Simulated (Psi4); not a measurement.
# CH3BFNO (SMILES NC1(F)BO1) at PBE0/def2-TZVP (ints tolerance 1e-12, sweep point 6)

What is the vertical singlet–triplet gap of CH3BFNO at PBE0/def2-TZVP (ints tolerance 1e-12, sweep point 6)? 

The calculation is run with Psi4 1.11.

4 further runs of the same task are left out: 4 set aside as unsound or not needed. Runs told in other sessions of the task aren't counted.

## (1) Starting point

CH3BFNO: 8 atoms, total charge 0, spin state singlet. As SMILES, `NC1(F)BO1`. Geometry: relaxed at PBE0-D4/def2-TZVP. This is one conformer, not always the lowest.

Bond lengths: N1–C2 1.387 Å, C2–F3 1.372 Å, C2–B4 1.510 Å, C2–O5 1.462 Å, B4–O5 1.335 Å, N1–H6 1.009 Å, N1–H7 1.013 Å, B4–H8 1.182 Å. Some angles: N1–C2–F3 113.8°, N1–C2–B4 127.1°, N1–C2–O5 115.3°, F3–C2–B4 118.6°, F3–C2–O5 108.3°, B4–C2–O5 53.3°, C2–B4–O5 61.5°, C2–O5–B4 65.2°, C2–N1–H6 112.2°, C2–N1–H7 112.6°.

## (2) The energy at PBE0/def2-TZVP (ints tolerance 1e-12, sweep point 6)

job.in

```
memory 1600 mb

molecule molecule1 {
  0 1
  N     -0.431000     1.148400     0.184600
  C      0.054100    -0.061200    -0.289600
  F      0.122100    -0.132700    -1.658300
  B      0.337600    -1.307200     0.515100
  O      1.346900    -0.473000     0.255300
  H     -1.439500     1.170100     0.211400
  H     -0.075300     1.941600    -0.336200
  H      0.177200    -2.343100     1.061900
  symmetry c1
}

set globals {
  basis                def2-TZVP
  puream               true
  scf_type             direct
  dft_radial_points    99
  dft_spherical_points 590
  ints_tolerance       1e-12
  maxiter              60
}

e = energy("pbe0")
```

Started as:

```bash
psi4 job.in job.out -n 1
```

job.out:

```text
[...]
  Running in c1 symmetry.
[...]
  Nuclear repulsion =  167.411286225685387
[...]
  Multiplicity = 1
[...]
  Nalpha       = 19
  Nbeta        = 19
[...]
    Number of basis functions: 173
[...]
   @DF-RKS iter   1:  -294.11226527099029   -2.38440e-01   4.71431e-03 ADIIS/DIIS
[...]
   @RKS iter  11:  -294.37482595683008   -1.28685e-07   3.06635e-07 DIIS
[...]
    Orbital Energies [Eh]
    ---------------------
    Doubly Occupied:
       1A    -24.768309     2A    -19.252987     3A    -14.394351
       4A    -10.368921     5A     -6.824968     6A     -1.252052
       7A     -1.109999     8A     -0.940117     9A     -0.665572
      10A     -0.580226    11A     -0.561758    12A     -0.535134
      13A     -0.506350    14A     -0.455489    15A     -0.443194
      16A     -0.406557    17A     -0.389464    18A     -0.306131
      19A     -0.298403
[...]
  @RKS Final Energy:  -294.37482595683008
   => Energetics <=
    Nuclear Repulsion Energy =            167.4112862256853873
    One-Electron Energy =                -735.8008924791911340
    Two-Electron Energy =                 301.5596514301442994
    DFT Exchange-Correlation Energy =     -27.5448711334686713
    Empirical Dispersion Energy =           0.0000000000000000
    VV10 Nonlocal Energy =                  0.0000000000000000
    Total Energy =                       -294.3748259568300796
[...]
 Multipole Moments:
 ------------------------------------------------------------------------------------
     Multipole            Electronic (a.u.)      Nuclear  (a.u.)        Total (a.u.)
 ------------------------------------------------------------------------------------
 L = 1.  Multiply by 2.5417464519 to convert [e a0] to [Debye]
 Dipole X            :          1.2055046           -1.9382319           -0.7327273
 Dipole Y            :         -2.0318206            2.1889003            0.1570797
 Dipole Z            :         -1.9937969            2.2175885            0.2237916
 Magnitude           :                                                    0.7820780
[...]
```

Run time: 55 s. Hardware: 1 thread of Intel Xeon Platinum 8259CL at 2.50GHz (Skylake/Cascade Lake), shared host; peak memory 1.2 GiB.

## (3) The triplet at the same level

ch3bfno.dat

```
memory 1600 mb

molecule m {
  0 3
  N     -0.431000     1.148400     0.184600
  C      0.054100    -0.061200    -0.289600
  F      0.122100    -0.132700    -1.658300
  B      0.337600    -1.307200     0.515100
  O      1.346900    -0.473000     0.255300
  H     -1.439500     1.170100     0.211400
  H     -0.075300     1.941600    -0.336200
  H      0.177200    -2.343100     1.061900
  symmetry c1
}

set reference uks
set puream true
set scf_type direct
set dft_radial_points 99
set dft_spherical_points 590
set ints_tolerance 1e-12
set maxiter 100

e, wfn = energy('pbe0/def2-TZVP', return_wfn=True)
```

Started as:

```bash
psi4 ch3bfno.dat ch3bfno.out -n 1
```

ch3bfno.out:

```text
[...]
  Running in c1 symmetry.
[...]
  Nuclear repulsion =  167.411286225685387
[...]
  Multiplicity = 3
[...]
  Nalpha       = 20
  Nbeta        = 18
[...]
    Number of basis functions: 173
[...]
   @DF-UKS iter   1:  -293.89190094346577   -1.80756e-02   4.78953e-03 DIIS/ADIIS
[...]
   @UKS iter  14:  -294.19186901607736   -1.05377e-07   5.28119e-07 DIIS
[...]
   @S^2 Observed:                2.006916208E+00
[...]
    Orbital Energies [Eh]
    ---------------------
    Alpha Occupied:
       1A    -24.822583     2A    -19.274851     3A    -14.429135
       4A    -10.452634     5A     -6.792825     6A     -1.302807
       7A     -1.141303     8A     -0.980695     9A     -0.719335
      10A     -0.628560    11A     -0.606533    12A     -0.578183
      13A     -0.531267    14A     -0.496310    15A     -0.468407
      16A     -0.421180    17A     -0.416718    18A     -0.364116
      19A     -0.333476    20A     -0.122389
    Alpha Virtual:
      21A      0.017928    22A      0.047236    23A      0.069439
      24A      0.084557    25A      0.092939    26A      0.099942
[...]
  @UKS Final Energy:  -294.19186901607736
   => Energetics <=
    Nuclear Repulsion Energy =            167.4112862256853873
    One-Electron Energy =                -734.6063108486123383
    Two-Electron Energy =                 300.5099202562261098
    DFT Exchange-Correlation Energy =     -27.5067646493765707
    Empirical Dispersion Energy =           0.0000000000000000
    VV10 Nonlocal Energy =                  0.0000000000000000
    Total Energy =                       -294.1918690160773622
  UHF NO Occupations:
  HONO-2 :   18  A 1.9985926
  HONO-1 :   19  A 1.0000000
[...]
 Multipole Moments:
 ------------------------------------------------------------------------------------
     Multipole            Electronic (a.u.)      Nuclear  (a.u.)        Total (a.u.)
 ------------------------------------------------------------------------------------
 L = 1.  Multiply by 2.5417464519 to convert [e a0] to [Debye]
 Dipole X            :          1.1790744           -1.9382319           -0.7591575
 Dipole Y            :         -1.1247470            2.1889003            1.0641533
 Dipole Z            :         -2.5383222            2.2175885           -0.3207337
 Magnitude           :                                                    1.3459616
[...]
```

Run time: 93 s. Hardware: 1 thread of Intel Xeon Platinum 8259CL at 2.50GHz (Skylake/Cascade Lake), shared host; peak memory 1.2 GiB.

## (4) What came out

At PBE0/def2-TZVP (ints tolerance 1e-12, sweep point 6):

| quantity | value |
| --- | --- |
| singlet: total energy | -294.37483 Eh |
| singlet: dipole moment | 1.99 D |
| singlet: HOMO energy | -8.12 eV |
| singlet: LUMO energy | -0.74 eV |
| singlet: HOMO–LUMO gap | 7.38 eV |
| triplet: total energy | -294.19187 Eh |
| triplet: dipole moment | 3.42 D |
| triplet: HOMO energy (highest over α and β) | -3.33 eV |
| triplet: ⟨S²⟩ | 2.007 |
| vertical energy of the triplet above the singlet | 4.979 eV |

**Reading.** At this shape the triplet lies 4.98 eV (480 kJ/mol) above the singlet.
